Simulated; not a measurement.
# Two self-consistent states of TiTe, rocksalt type

An SCF can end in more than one state. Here TiTe, rocksalt type, a known structure type filled with other elements, at an estimated volume, is run from each state found earlier: which lies lowest, and what else changes?

All numbers below are computed with an electronic-structure code (DFT, r2SCAN, plane waves, PAW).

### Step 1. The cell

The structure is cubic, space group Fm-3m (No. 225). The conventional cell has a = 5.889 Å, b = 5.889 Å, c = 5.889 Å, α = 90.00°, β = 90.00°, γ = 90.00°. Around Ti (site symmetry m-3m) lie 6 Te at 2.94 Å. Te (site symmetry m-3m) is surrounded by 6 Ti at 2.94 Å.

Coordinates:

```
Ti Te
1.0
     5.88859    2.94430    2.94430
     2.94430    5.88859    2.94430
     2.94430    2.94430    5.88859
Ti Te
2 2
Cartesian
  0.0000 0.0000 0.0000
  5.8886 5.8886 5.8886
  2.9443 2.9443 2.9443
  8.8329 8.8329 8.8329
```

The states: A, Ti1 up, Ti2 down (collinear spin); B, Ti1 up, Ti2 up (collinear spin). Each run reads its own saved solution as saved_state.

### Step 2. State A: the run

Contents of input.yaml:

```yaml
crystal:
  lattice:
    - [5.88859141, 2.9442957, 2.9442957]
    - [2.9442957, 5.88859141, 2.9442957]
    - [2.9442957, 2.9442957, 5.88859141]
  atoms:
    - { symbol: Ti, position: [0.0, 0.0, 0.0], spin: 2.0 }
    - { symbol: Ti, position: [0.5, 0.5, 0.5], spin: -2.0 }
    - { symbol: Te, position: [0.25, 0.25, 0.25] }
    - { symbol: Te, position: [0.75, 0.75, 0.75] }
  symmetry: { detect: false, time_reversal: true }
kpoints:
  mp_grid: { grid: [6, 6, 6], shift: [0, 0, 0] }
  band_path:
    path:
      - [0.0, 0.0, 0.0]
      - [0.5, 1.0, 0.5]
      - [0.875, 1.25, 0.875]
      - [1.125, 1.125, 0.75]
      - [0.0, 0.0, 0.0]
      - [1.0, 1.0, 1.0]
      - [1.0, 1.25, 0.75]
      - [0.5, 1.0, 0.5]
    npoints: 8
magnetization:
  spin_polarized: true
scf:
  occupations: { method: fermi_dirac, width: 0.0541 }
  lower_state_search: "off"
  max_iter: 200
hamiltonian:
  pseudopotentials: { kind: paw }
  xc: r2scan
basis:
  ecutwfc: 500
  fft_grid_basis: typed
output:
  forces: true
  stress: true
  eigenvalues: true
  bader: true
  populations: true
  elf: true
  write_potential: true
  volumetric_format: npy
  dos:
    e_range: [-12, 8]
    de: 0.05
    projected: { site_lists: { Te: [Te], Ti: [Ti] } }
checkpoint:
  read: saved_state
```

### Step 4. Run from state B

input.yaml: that of step 2 with these lines changed.

```diff
@@ -7,3 +7,3 @@
     - { symbol: Ti, position: [0.0, 0.0, 0.0], spin: 2.0 }
-    - { symbol: Ti, position: [0.5, 0.5, 0.5], spin: -2.0 }
+    - { symbol: Ti, position: [0.5, 0.5, 0.5], spin: 2.0 }
     - { symbol: Te, position: [0.25, 0.25, 0.25] }
@@ -13,13 +13,2 @@
   mp_grid: { grid: [6, 6, 6], shift: [0, 0, 0] }
-  band_path:
-    path:
-      - [0.0, 0.0, 0.0]
-      - [0.5, 1.0, 0.5]
-      - [0.875, 1.25, 0.875]
-      - [1.125, 1.125, 0.75]
-      - [0.0, 0.0, 0.0]
-      - [1.0, 1.0, 1.0]
-      - [1.0, 1.25, 0.75]
-      - [0.5, 1.0, 0.5]
-    npoints: 8
 magnetization:
```

(Steps that only read results are left out.)

Before running it: what results should come out? Wanted: for each run, free energy; largest site moment; size of the net moment; gap; pressure; largest force.

The runs gave:

| state | free energy (meV/atom) | largest site moment (μB) | size of the net moment (μB/cell) | gap (eV) | pressure (GPa) | largest force (eV/Å) | SCF cycles |
| --- | --- | --- | --- | --- | --- | --- | --- |
| A | 0.0 | 1.61 | 0.00 | 0.12 | -1.4 | 0.00 | 12 |
| B | 31.1 | 1.65 | 3.88 | metal | -0.7 | 0.00 | 12 |

State A lies lowest, 31.1 meV per atom under state B. They differ in kind: A is gapped, B is a metal. At the same volume their pressures differ by 0.7 GPa. Every run converged, so convergence alone does not show that a state is the lowest.

Keep in mind: a band edge lies within two smearing widths of the Fermi level.

Of two timed runs behind this (inputs of 4 atoms), the shorter needed 3 min of wall time and the longer 3.3 min, on one thread (processor not recorded). The program was a development build.
